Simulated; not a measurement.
# Sr2PbI4: a trial structure relaxed, part 2 of 2

Where does this trial cell of Sr2PbI4 go when cell and atoms are let free?

DFT PBE+D3(BJ), scalar-relativistic, plane waves, PAW.

**4. Relaxation on the finer mesh**

The end of the coarse run is made exact in the group found at a tolerance of 0.06 Å and reduced to its primitive cell.

input.yaml

```yaml
crystal:
  lattice:
    - [4.0029581245, 0.0, 0.0]
    - [0.0, 4.0029581245, 0.0]
    - [0.0, 0.0, 17.16676584]
  atoms:
    - { symbol: Sr, position: [0.0, 0.0, 0.7294348931] }
    - { symbol: Sr, position: [0.0, 0.0, 0.2705651069] }
    - { symbol: Pb, position: [0.0, 0.0, 0.0] }
    - { symbol: I, position: [0.5, 0.5, 0.6194882788] }
    - { symbol: I, position: [0.5, 0.5, 0.8431052382] }
    - { symbol: I, position: [0.5, 0.5, 0.1568947618] }
    - { symbol: I, position: [0.5, 0.5, 0.3805117212] }
basis:
  ecutwfc: 420
kpoints:
  mp_grid: { grid: [10, 10, 4] }
hamiltonian:
  xc: pbe
  dispersion: d3bj
scf:
  occupations: { method: gaussian, width: 0.1 }
output:
  forces: true
  stress: true
  eigenvalues: true
relax:
  adjacent_minimum: "off"
  f_tol: 0.01
  max_steps: 80
  cell: { stress_tol: 0.05 }
```

Started as:

```sh
dft run input.yaml --threads 1 --pin off --max-ram 2560MiB --backend cpu --events-out ev --progress --plain --runs-dir out
```

The log of the run:

```text
Warning: RAYON_NUM_THREADS=1 ignored (pool sized by the plan → 1); use --threads N
Engine: dft, x86_64-unknown-linux-gnu
Pseudopotentials: kind: paw
Pseudopotential: Sr, paw, valence charge 10, recommended cutoff 420 eV (normal), Sr.paw
Pseudopotential: Pb, paw, valence charge 14, recommended cutoff 420 eV (normal), Pb.paw
Pseudopotential: I, paw, valence charge 17, recommended cutoff 420 eV (normal), I.paw
Functional definition: PBE
  parameter kappa = 0.804
  parameter beta = 0.06672455060314922
  exchange = pbe_x(kappa = kappa, mu = beta*pi^2/3)
  correlation = pbe_c(beta = beta)
Crystal: 7 atoms, lattice volume = 275.075 Å³
Basis set: ecut = 420 eV, 5417 PW (Γ), exchange–correlation on 54×54×240 points (8 copies of the dense FFT grid, shifted against one another)
Bands: 62, of which v1, the nominal top of the filled ones, is band 51 counted from 1 (50 counted from 0)
Symmetry: 16 space group operations
Space group: P4/mmm (ITA 123), of the structure as read, at distance tolerance 6.5e-5 Å
k-points: 63 of 400
Non-local potential: Sr, projectors of the file, l = 0: 3, l = 1: 2, l = 2: 2
Non-local potential: Pb, projectors of the file, l = 0: 2, l = 1: 2, l = 2: 2, l = 3: 2
Non-local potential: I, projectors of the file, l = 0: 2, l = 1: 2, l = 2: 2, l = 3: 2
PAW form: soft (Blöchl's): semilocal exchange-correlation on the pseudo side does not see the compensation charge
PAW one-centre angular grid: Sr, 110 points (default); XC on 64 Gauss nodes
PAW one-centre angular grid: Pb, 590 points (default); XC on 64 Gauss nodes
PAW one-centre angular grid: I, 590 points (default); XC on 64 Gauss nodes
Initial density: superposition of atomic densities (neutral atoms: chi_scale 0, normalization atom), corrected by the library's trained network
Initial wavefunctions: pseudopotential atomic-orbital guess
Functional: x = pbe(κ = 0.804, μ = 0.2195149727645171), c = pbe(β = 0.06672455060314922)
SCF iter   1: F=—  HF=-49056.404709 eV  |F-HF|=—  |Δ(HF+E_count)|=         —  Δρ=2.59e-3  dr2=4.48e-2  ethr=1.77e-3  ⟨swp⟩=12.0  Hψ=21233  notcnv=0  defer=5
preconditioner: auto → LDOS  [metal: Δε(μ)=0.003 eV  Ē_g=6.318 eV  σ=0.100 eV  W_gap=0.02  n_scr=60 (ndim 8)  ℏωp=11.8 eV  f_vac=0.084  D(μ)=5.51/eV (n_scr^D=30)  β→1.0]
SCF iter   2: F=—  HF=-49056.401034 eV  |F-HF|=—  |Δ(HF+E_count)|=   3.68e-3  Δρ=1.85e-3  dr2=2.70e-2  ethr=4.39e-5  ⟨swp⟩=2.1  Hψ=8155  notcnv=0  defer=115
SCF iter   3: F=—  HF=-49056.398121 eV  |F-HF|=—  |Δ(HF+E_count)|=   2.91e-3  Δρ=6.30e-4  dr2=2.24e-3  ethr=2.65e-5  ⟨swp⟩=2.0  Hψ=6930  notcnv=0  defer=115
SCF iter   4: F=—  HF=-49056.398030 eV  |F-HF|=—  |Δ(HF+E_count)|=   9.12e-5  Δρ=3.66e-4  dr2=1.33e-3  ethr=2.20e-6  ⟨swp⟩=2.0  Hψ=6949  notcnv=0  defer=115
SCF iter   5: F=—  HF=-49056.397974 eV  |F-HF|=—  |Δ(HF+E_count)|=   5.63e-5  Δρ=2.60e-4  dr2=7.01e-4  ethr=1.30e-6  ⟨swp⟩=2.0  Hψ=6034  notcnv=0  defer=115
SCF iter   6: F=—  HF=-49056.397895 eV  |F-HF|=—  |Δ(HF+E_count)|=   7.88e-5  Δρ=7.44e-5  dr2=1.61e-4  ethr=6.88e-7  ⟨swp⟩=2.2  Hψ=6545  notcnv=0  defer=115
SCF iter   7: F=—  HF=-49056.397892 eV  |F-HF|=—  |Δ(HF+E_count)|=   3.71e-6  Δρ=3.28e-5  dr2=1.50e-5  ethr=1.58e-7  ⟨swp⟩=1.7  Hψ=3780  notcnv=0  defer=115
SCF iter   8: F=—  HF=-49056.398093 eV  |F-HF|=—  |Δ(HF+E_count)|=   2.02e-4  Δρ=9.83e-6  dr2=1.24e-6  ethr=1.47e-8  ⟨swp⟩=2.0  Hψ=4617  notcnv=0  defer=70
SCF iter   9: F=-49056.398093 eV  HF=-49056.398093 eV  |F-HF|=1.76e-8  |Δ(HF+E_count)|=   1.05e-7  Δρ=3.72e-6  dr2=8.21e-8  ethr=9.80e-11  ⟨swp⟩=12.3  Hψ=21530  notcnv=0
SCF 1 converged in 9 iterations: F = -49056.398093 eV  dr2 = 8.21e-8
relax step   1: F+E_penalty+E_count = -49056.39809332 eV  Δ(F+E_penalty+E_count) = +0.000e0 eV  max|allowed force component| = 4.195e-2 eV/Å  Δτ_max = 0.0000 Å  P = -0.130 GPa  Ω = 275.075 Å³  (9 SCF iters, dr2 threshold 1.00e-7 eV, accepted)
Crystal: 7 atoms, lattice volume = 273.515 Å³
Basis set: ecut = 420 eV, 5369 PW (Γ), exchange–correlation on 54×54×240 points (8 copies of the dense FFT grid, shifted against one another)
Initial density: handed on by an earlier stage of this run
Initial wavefunctions: those handed on with the density
iter 1 solved again at ethr=2.62e-5 eV; its pass at ethr=3.10e-3 eV (dr2=2.67e-2 eV) is discarded
SCF iter   1: F=—  HF=-49056.420796 eV  |F-HF|=—  |Δ(HF+E_count)|=         —  Δρ=1.97e-3  dr2=2.74e-2  ethr=2.62e-5  ⟨swp⟩=1.8  Hψ=23235  notcnv=0
preconditioner: auto → LDOS  [metal: Δε(μ)=0.002 eV  Ē_g=6.344 eV  σ=0.100 eV  W_gap=0.01  n_scr=60 (ndim 8)  ℏωp=11.9 eV  f_vac=0.079  D(μ)=4.85/eV (n_scr^D=28)  β→1.0]
SCF iter   2: F=—  HF=-49056.418773 eV  |F-HF|=—  |Δ(HF+E_count)|=   2.02e-3  Δρ=1.63e-3  dr2=1.99e-2  ethr=2.62e-5  ⟨swp⟩=2.2  Hψ=6695  notcnv=0
SCF iter   3: F=—  HF=-49056.414723 eV  |F-HF|=—  |Δ(HF+E_count)|=   4.05e-3  Δρ=4.73e-4  dr2=2.48e-3  ethr=1.95e-5  ⟨swp⟩=2.0  Hψ=6595  notcnv=0
SCF iter   4: F=—  HF=-49056.414296 eV  |F-HF|=—  |Δ(HF+E_count)|=   4.27e-4  Δρ=1.75e-4  dr2=5.24e-4  ethr=2.43e-6  ⟨swp⟩=2.0  Hψ=6472  notcnv=0
SCF iter   5: F=—  HF=-49056.414242 eV  |F-HF|=—  |Δ(HF+E_count)|=   5.35e-5  Δρ=7.19e-5  dr2=1.15e-4  ethr=5.14e-7  ⟨swp⟩=2.0  Hψ=5058  notcnv=0
SCF iter   6: F=—  HF=-49056.414412 eV  |F-HF|=—  |Δ(HF+E_count)|=   1.70e-4  Δρ=3.56e-5  dr2=1.13e-5  ethr=1.12e-7  ⟨swp⟩=1.8  Hψ=4086  notcnv=0
SCF iter   7: F=—  HF=-49056.414411 eV  |F-HF|=—  |Δ(HF+E_count)|=   1.07e-6  Δρ=2.11e-5  dr2=4.06e-6  ethr=1.11e-8  ⟨swp⟩=2.0  Hψ=7163  notcnv=0
SCF iter   8: F=-49056.414411 eV  HF=-49056.414411 eV  |F-HF|=2.49e-8  |Δ(HF+E_count)|=   1.09e-7  Δρ=6.80e-6  dr2=2.23e-7  ethr=4.49e-10  ⟨swp⟩=8.3  Hψ=20690  notcnv=0
SCF 2 converged in 8 iterations: F = -49056.414411 eV  dr2 = 2.23e-7
relax step   2: F+E_penalty+E_count = -49056.41441087 eV  Δ(F+E_penalty+E_count) = -1.632e-2 eV  max|allowed force component| = 7.274e-2 eV/Å  Δτ_max = 0.0322 Å  P = +0.057 GPa  Ω = 273.515 Å³  energy of the carried Pulay correction = +1.262e-4 eV  (8 SCF iters, dr2 threshold 4.58e-7 eV, accepted)
Crystal: 7 atoms, lattice volume = 275.808 Å³
Basis set: ecut = 420 eV, 5435 PW (Γ), exchange–correlation on 54×54×240 points (8 copies of the dense FFT grid, shifted against one another)
iter 1 solved again at ethr=3.18e-4 eV; its pass at ethr=3.10e-3 eV (dr2=3.24e-1 eV) is discarded
SCF iter   1: F=—  HF=-49056.554257 eV  |F-HF|=—  |Δ(HF+E_count)|=         —  Δρ=8.16e-3  dr2=3.18e-1  ethr=3.18e-4  ⟨swp⟩=1.6  Hψ=22661  notcnv=0  defer=1
preconditioner: auto → LDOS  [metal: Δε(μ)=0.005 eV  Ē_g=6.382 eV  σ=0.100 eV  W_gap=0.03  n_scr=60 (ndim 8)  ℏωp=11.8 eV  f_vac=0.074  D(μ)=3.16/eV (n_scr^D=8)  β→1.0]
SCF iter   2: F=—  HF=-49056.520755 eV  |F-HF|=—  |Δ(HF+E_count)|=   3.35e-2  Δρ=6.52e-3  dr2=1.66e-1  ethr=3.12e-4  ⟨swp⟩=4.8  Hψ=9804  notcnv=0  defer=7
SCF iter   3: F=—  HF=-49056.462272 eV  |F-HF|=—  |Δ(HF+E_count)|=   5.85e-2  Δρ=9.78e-4  dr2=5.00e-3  ethr=1.63e-4  ⟨swp⟩=3.0  Hψ=8198  notcnv=0  defer=37
SCF iter   4: F=—  HF=-49056.461683 eV  |F-HF|=—  |Δ(HF+E_count)|=   5.88e-4  Δρ=3.69e-4  dr2=1.35e-3  ethr=4.90e-6  ⟨swp⟩=2.0  Hψ=7382  notcnv=0  defer=38
SCF iter   5: F=—  HF=-49056.461508 eV  |F-HF|=—  |Δ(HF+E_count)|=   1.75e-4  Δρ=1.62e-4  dr2=2.09e-4  ethr=1.32e-6  ⟨swp⟩=3.0  Hψ=6433  notcnv=0  defer=38
SCF iter   6: F=—  HF=-49056.461709 eV  |F-HF|=—  |Δ(HF+E_count)|=   2.01e-4  Δρ=7.96e-5  dr2=3.75e-5  ethr=2.04e-7  ⟨swp⟩=2.0  Hψ=6239  notcnv=0  defer=43
SCF iter   7: F=—  HF=-49056.461717 eV  |F-HF|=—  |Δ(HF+E_count)|=   7.82e-6  Δρ=1.96e-5  dr2=1.55e-6  ethr=3.67e-8  ⟨swp⟩=2.0  Hψ=6703  notcnv=0  defer=43
SCF iter   8: F=-49056.461719 eV  HF=-49056.461719 eV  |F-HF|=3.43e-8  |Δ(HF+E_count)|=   2.10e-6  Δρ=3.57e-6  dr2=8.24e-8  ethr=3.24e-10  ⟨swp⟩=13.0  Hψ=20181  notcnv=0
SCF 3 converged in 8 iterations: F = -49056.461719 eV  dr2 = 8.24e-8
relax step   3: F+E_penalty+E_count = -49056.46171874 eV  Δ(F+E_penalty+E_count) = -4.731e-2 eV  max|allowed force component| = 4.843e-2 eV/Å  Δτ_max = 0.1967 Å  P = +0.581 GPa  Ω = 275.808 Å³  energy of the carried Pulay correction = -5.912e-5 eV  (8 SCF iters, dr2 threshold 3.31e-7 eV, accepted)
[... 14 lines left out ...]
relax step   4: F+E_penalty+E_count = -49056.45030693 eV  Δ(F+E_penalty+E_count) = +1.141e-2 eV  max|allowed force component| = 6.113e-2 eV/Å  Δτ_max = 0.0564 Å  P = -0.333 GPa  Ω = 291.367 Å³  energy of the carried Pulay correction = -1.277e-3 eV  (9 SCF iters, dr2 threshold 7.00e-7 eV, rejected (line search))
[... 18 lines left out ...]
relax step   5: F+E_penalty+E_count = -49056.47058692 eV  Δ(F+E_penalty+E_count) = -8.868e-3 eV  max|allowed force component| = 2.815e-2 eV/Å  Δτ_max = 0.0203 Å  P = -0.002 GPa  Ω = 282.797 Å³  energy of the carried Pulay correction = -6.146e-4 eV  (12 SCF iters, accepted)
[... 14 lines left out ...]
relax step   6: F+E_penalty+E_count = -49056.47046131 eV  Δ(F+E_penalty+E_count) = +1.256e-4 eV  max|allowed force component| = 2.449e-2 eV/Å  Δτ_max = 0.0400 Å  P = -0.063 GPa  Ω = 282.726 Å³  energy of the carried Pulay correction = -6.091e-4 eV  (8 SCF iters, dr2 threshold 4.95e-8 eV, rejected (line search))
[... 15 lines left out ...]
relax step   7: F+E_penalty+E_count = -49056.47120107 eV  Δ(F+E_penalty+E_count) = -6.141e-4 eV  max|allowed force component| = 1.874e-2 eV/Å  Δτ_max = 0.0148 Å  P = -0.004 GPa  Ω = 281.974 Å³  energy of the carried Pulay correction = -5.499e-4 eV  (11 SCF iters, accepted)
[... 11 lines left out ...]
relax step   8: F+E_penalty+E_count = -49056.47126990 eV  Δ(F+E_penalty+E_count) = -6.884e-5 eV  max|allowed force component| = 4.750e-3 eV/Å  Δτ_max = 0.0111 Å  P = +0.004 GPa  Ω = 282.230 Å³  energy of the carried Pulay correction = -5.701e-4 eV  (7 SCF iters, dr2 threshold 2.20e-8 eV, accepted)
Basis set: ecut = 420 eV, 5549 PW (Γ), exchange–correlation on 54×54×250 points (8 copies of the dense FFT grid, shifted against one another)
Initial wavefunctions: pseudopotential atomic-orbital guess (no wavefunctions were taken with the density)
iter 1 solved again at ethr=2.53e-6 eV; its pass at ethr=3.10e-3 eV (dr2=2.58e-3 eV) is discarded
SCF iter   1: F=—  HF=-49056.448216 eV  |F-HF|=—  |Δ(HF+E_count)|=         —  Δρ=5.79e-4  dr2=2.73e-5  ethr=2.53e-6  ⟨swp⟩=3.3  Hψ=30603  notcnv=0
preconditioner: auto → LDOS  [metal: Δε(μ)=0.017 eV  Ē_g=6.319 eV  σ=0.100 eV  W_gap=0.10  n_scr=60 (ndim 8)  ℏωp=11.7 eV  f_vac=0.079  D(μ)=3.35/eV (n_scr^D=8)  β→1.0]
SCF iter   2: F=—  HF=-49056.471679 eV  |F-HF|=—  |Δ(HF+E_count)|=   2.35e-2  Δρ=2.85e-5  dr2=8.74e-6  ethr=2.68e-8  ⟨swp⟩=3.3  Hψ=7046  notcnv=0
SCF iter   3: F=—  HF=-49056.471738 eV  |F-HF|=—  |Δ(HF+E_count)|=   5.86e-5  Δρ=1.97e-5  dr2=2.00e-6  ethr=8.57e-9  ⟨swp⟩=2.0  Hψ=4810  notcnv=0
SCF iter   4: F=—  HF=-49056.471751 eV  |F-HF|=—  |Δ(HF+E_count)|=   1.36e-5  Δρ=1.23e-5  dr2=1.47e-6  ethr=1.96e-9  ⟨swp⟩=2.6  Hψ=6619  notcnv=0
SCF iter   5: F=—  HF=-49056.471753 eV  |F-HF|=—  |Δ(HF+E_count)|=   1.86e-6  Δρ=2.96e-6  dr2=2.74e-8  ethr=1.44e-9  ⟨swp⟩=2.0  Hψ=6465  notcnv=0
SCF iter   6: F=—  HF=-49056.471753 eV  |F-HF|=—  |Δ(HF+E_count)|=   1.41e-7  Δρ=8.20e-7  dr2=2.46e-9  ethr=2.69e-11  ⟨swp⟩=2.2  Hψ=7178  notcnv=0
SCF iter   7: F=—  HF=-49056.471753 eV  |F-HF|=—  |Δ(HF+E_count)|=   6.49e-9  Δρ=4.09e-7  dr2=6.90e-10  ethr=2.41e-12  ⟨swp⟩=2.1  Hψ=7185  notcnv=0
SCF iter   8: F=—  HF=-49056.471753 eV  |F-HF|=—  |Δ(HF+E_count)|=  4.37e-10  Δρ=1.07e-7  dr2=7.80e-11  ethr=1.00e-12  ⟨swp⟩=2.0  Hψ=7161  notcnv=0
SCF iter   9: F=-49056.471753 eV  HF=-49056.471753 eV  |F-HF|=0.00e0  |Δ(HF+E_count)|=  7.28e-12  Δρ=3.12e-8  dr2=8.31e-12  ethr=1.00e-12  ⟨swp⟩=8.2  Hψ=16705  notcnv=0
SCF 9 converged in 9 iterations: F = -49056.471753 eV  dr2 = 8.31e-12
relax step   9: F+E_penalty+E_count = -49056.47175318 eV  Δ(F+E_penalty+E_count) = -4.833e-4 eV  max|allowed force component| = 4.746e-3 eV/Å  Δτ_max = 0.0000 Å  P = +0.002 GPa  Ω = 282.230 Å³  stress off target by 1.80e-2 GPa  SCF on the basis re-selected at this cell (its energy is not comparable with the rows above)  (9 SCF iters)
basis re-selected at this cell: Δ(F+E_penalty+E_count) = -4.833e-4 eV, ΔP = -0.001 GPa vs the last step (what re-selecting the basis moved, of the pressure what is left beyond the Pulay correction that the steps carried, after the strain that the cell walked since its last selection, with what the two solves' SCF thresholds leave and, on support functions, any second-order correction that the steps lacked; it is no measure of the basis error at this ecutwfc). The dense FFT grid was sized anew with the basis: this SCF ran on 27×27×125 points, the steps before it on 27×27×120, so part of this shift can come from that change (see relax.cell in the input reference). This SCF's stress stands 1.80e-2 GPa from its target on what of the cell is left free (relax.cell.stress_tol is 5.00e-2 GPa) and its largest allowed force component is 4.75e-3 eV/Å (relax.f_tol is 1.00e-2 eV/Å): within both
SCF converged after 9 iterations
Free energy (F): -49056.471753 eV
Harris-Foulkes:  -49056.471753 eV  (|F-HF|=0.00e0)
Internal energy: -49056.454997 eV  (E = F + TS)
E sigma→0 (E₀):  -49056.463375 eV
Entropy (-TS):   -0.016756 eV (-2.394 meV/atom)
Fermi energy:    7.668307 eV
--- Per-component energies (eV) ---
  E_band       = -1831.076464
  E_kinetic    = 1533.718663
  E_local      = -11281.645794  (includes V_loc(G=0)·N_el)
  E_nonlocal   = 390.881096
  E_hartree    = 5290.041455
  E_xc         = -1079.721150
  E_vxc        = -970.964696  (∫ρ·V_xc dr)
  E_paw        = -35060.381780  (= ΣΔE_a)
  E_vpaw       = -2083.148560  (= ΣTr[D̂ρ^β])
  E_aug_tail   = 0.000036  (compensation charges beyond the density's cutoff)
  E_ewald      = -8847.128268
  E_disp       = -2.219255  (pairwise vdW)
  E_smearing   = -0.016756  (= −TS)
  E_closure    = 0.000000  (closes the sum)
  Σ components = -49056.471753   (vs F -49056.471753, Δ=0.00e0)
--- Forces (eV/Å), atoms counted from 1 ---
  atom   1  Sr     0.00000000     0.00000000    -0.00243608
  atom   2  Sr     0.00000000     0.00000000     0.00243608
  atom   3  Pb     0.00000000     0.00000000     0.00000000
  atom   4  I      0.00000000     0.00000000    -0.00474622
  atom   5  I      0.00000000     0.00000000     0.00382890
  atom   6  I      0.00000000     0.00000000    -0.00382890
  atom   7  I      0.00000000     0.00000000     0.00474622
  max |Σ_I F_I| component: 8.67e-19 eV/Å
--- Stress (GPa, compression-positive) ---
       -0.005530       0.000000       0.000000
        0.000000      -0.005530       0.000000
        0.000000       0.000000       0.018001
  P = ⅓ Tr σ = 0.0023 GPa (0.023 kbar)
--- Band table (eV; the first three rows and the last of 63) ---
  k-point 0: bands = ["-38.4801", "-38.4801", "-38.4790", "-38.4790", "-38.4725", "-38.4725", "-38.4725", "-38.4725", "-38.4702", "-38.4702", "-38.3008", "-38.3008", "-38.2995", "-38.2994", "-38.2905", "-38.2905", "-38.2905", "-38.2905", "-38.2870", "-38.2865", "-29.2143", "-29.2143", "-11.2849", "-11.2847", "-11.1447", "-11.1447", "-11.1447", "-11.1447", "-9.8742", "-9.7852", "-9.7852", "-9.6787", "-9.6001", "-6.5924", "-6.5618", "-6.1744", "-6.1037", "-1.3350", "2.3078", "2.3856", "4.2207", "4.4257", "4.7352", "4.7352", "4.7556", "4.7556", "4.8834", "4.8834", "4.9600", "4.9600", "7.5904", "7.6949", "7.6984", "9.1444", "9.3644", "9.5189", "10.3882", "10.3882", "10.5359", "10.9001", "11.5447", "11.5450"]
  k-point 1: bands = ["-38.4801", "-38.4801", "-38.4790", "-38.4790", "-38.4725", "-38.4725", "-38.4725", "-38.4725", "-38.4702", "-38.4702", "-38.3008", "-38.3008", "-38.2995", "-38.2995", "-38.2905", "-38.2905", "-38.2905", "-38.2905", "-38.2870", "-38.2865", "-29.2143", "-29.2143", "-11.2849", "-11.2847", "-11.1447", "-11.1447", "-11.1447", "-11.1447", "-9.8742", "-9.7852", "-9.7852", "-9.6787", "-9.6001", "-6.5898", "-6.5649", "-6.1721", "-6.1055", "-1.3348", "2.2069", "2.5198", "4.0168", "4.6156", "4.7366", "4.7366", "4.7537", "4.7537", "4.8841", "4.8841", "4.9597", "4.9597", "7.5401", "7.6951", "7.6983", "9.1646", "9.2967", "9.6816", "10.3648", "10.3883", "10.3883", "11.0465", "11.5447", "11.5450"]
  k-point 2: bands = ["-38.4801", "-38.4801", "-38.4790", "-38.4790", "-38.4725", "-38.4725", "-38.4725", "-38.4725", "-38.4702", "-38.4702", "-38.3008", "-38.3008", "-38.2995", "-38.2995", "-38.2905", "-38.2905", "-38.2905", "-38.2905", "-38.2870", "-38.2865", "-29.2143", "-29.2143", "-11.2849", "-11.2847", "-11.1447", "-11.1447", "-11.1447", "-11.1447", "-9.8742", "-9.7852", "-9.7852", "-9.6787", "-9.6001", "-6.5863", "-6.5689", "-6.1698", "-6.1074", "-1.3347", "2.1587", "2.6051", "3.8899", "4.7254", "4.7384", "4.7384", "4.7515", "4.7515", "4.8848", "4.8848", "4.9594", "4.9594", "7.4909", "7.6952", "7.6982", "9.2061", "9.2338", "9.8917", "10.1505", "10.3883", "10.3883", "11.2000", "11.5209", "11.5447"]
  k-point 62: bands = ["-38.4808", "-38.4808", "-38.4764", "-38.4764", "-38.4728", "-38.4728", "-38.4728", "-38.4728", "-38.4693", "-38.4693", "-38.3016", "-38.3016", "-38.2969", "-38.2969", "-38.2909", "-38.2909", "-38.2908", "-38.2908", "-38.2861", "-38.2857", "-29.1871", "-29.1871", "-11.3511", "-11.3511", "-11.3511", "-11.3511", "-11.1779", "-11.1779", "-9.8368", "-9.8062", "-9.8062", "-9.6464", "-9.5630", "-5.9358", "-5.9174", "-5.6459", "-5.5844", "0.1208", "2.6837", "2.6837", "2.7050", "2.7050", "2.9292", "2.9292", "3.0122", "3.0122", "3.0472", "3.2565", "4.8002", "5.1998", "6.9356", "6.9356", "7.7708", "8.7543", "9.2854", "10.6991", "10.6991", "10.7755", "10.9912", "10.9912", "11.0756", "11.0855"]
--- Relaxed structure (8 steps of the walk, 6 accepted, 1 SCFs on fresh bases) ---
  F+E_penalty+E_count = -49056.47175318 eV   max|allowed force component| = 4.746e-3 eV/Å   (the final SCF, on the basis selected at the relaxed cell)
  cell:  # Å, volume = 282.2303 Å³
    - [3.961214609052764, -7.112505095947031e-34, 0.0]
    - [-6.816150716949238e-34, 3.961214609052764, 0.0]
    - [0.0, 0.0, 17.9865077367962]
  atoms:
    - { symbol: Sr, position: [-1.3048413252259677e-35, -2.6848586938805907e-36, 0.7204506476604297] }
    - { symbol: Sr, position: [4.993837170617897e-36, -5.691900431026853e-36, 0.27954935233957035] }
    - { symbol: Pb, position: [-9.837322254378487e-35, 1.5733271946140268e-35, -2.9954483366297874e-19] }
    - { symbol: I, position: [0.5, 0.5, 0.6145925928298769] }
    - { symbol: I, position: [0.5, 0.5, 0.8297645686269318] }
    - { symbol: I, position: [0.5, 0.5, 0.17023543137306824] }
    - { symbol: I, position: [0.5, 0.5, 0.38540740717012306] }
```

Wall time 21 min (1 thread of Intel Xeon at 2.50GHz (Skylake/Cascade Lake), shared host); peak memory 1 GiB.

The steps of the relaxation:

```csv
step,E - E(step 1) (eV/cell),largest force component (eV/Å),pressure (GPa),volume (Å³)
1,0.0000,0.0420,-0.13,275.07
2,-0.0163,0.0727,0.06,273.52
3,-0.0636,0.0484,0.58,275.81
4,-0.0522,0.0611,-0.33,291.37
5,-0.0725,0.0281,0.00,282.80
6,-0.0724,0.0245,-0.06,282.73
7,-0.0731,0.0187,0.00,281.97
8,-0.0732,0.0047,0.00,282.23
9,-0.0737,0.0047,0.00,282.23
```

Step 1 is the start. Step 9 repeats the geometry before it on a plane-wave basis chosen anew for that cell, so its energy need not be comparable with the rows above. Steps 4, 6 were tried and not accepted.

|  | before | after | change |
| --- | --- | --- | --- |
| a (Å) | 4.003 | 3.961 | -1.0 % |
| b (Å) | 4.003 | 3.961 | -1.0 % |
| c (Å) | 17.167 | 17.987 | +4.8 % |
| volume (Å³/atom) | 39.30 | 40.32 | +2.6 % |
| shortest distance (Å) | 3.402 | 3.387 | -0.4 % |
| space group (0.01 Å) | P4/mmm | P4/mmm | same |

The run keeps the 16 symmetry operations of the start, so it could not have lowered the symmetry.

**5. Results**

What follows sums up all 2 parts. Changes of volume or cell count from the first structure of part 1.

```
                              quantity                                                                       value
symmetry at the end (tolerance 0.05 Å)                                                space group P4/mmm (No. 123)
                     conventional cell  a = 3.961 Å, b = 3.961 Å, c = 17.987 Å, α = 90.00°, β = 90.00°, γ = 90.00°
                                volume                                                               40.32 Å³/atom
              energy over the elements                                                               -1.14 eV/atom
                       gap on the mesh                                                                none (metal)
```

In words: The space group P4/mmm (No. 123) is kept, and the volume per atom grows by 49.4 % from the first guess. It lies below the elements, which doesn't yet make it stable: competing phases were not computed in this session. No finished test with a distortion of lower symmetry is shown, so the end may be a saddle point. Spin-orbit coupling is left out for I, Pb. The log warns that the dispersion term switches its coefficients with the atoms' coordination near these geometries, so kinks or extra dips may come from it and not from the bonding.
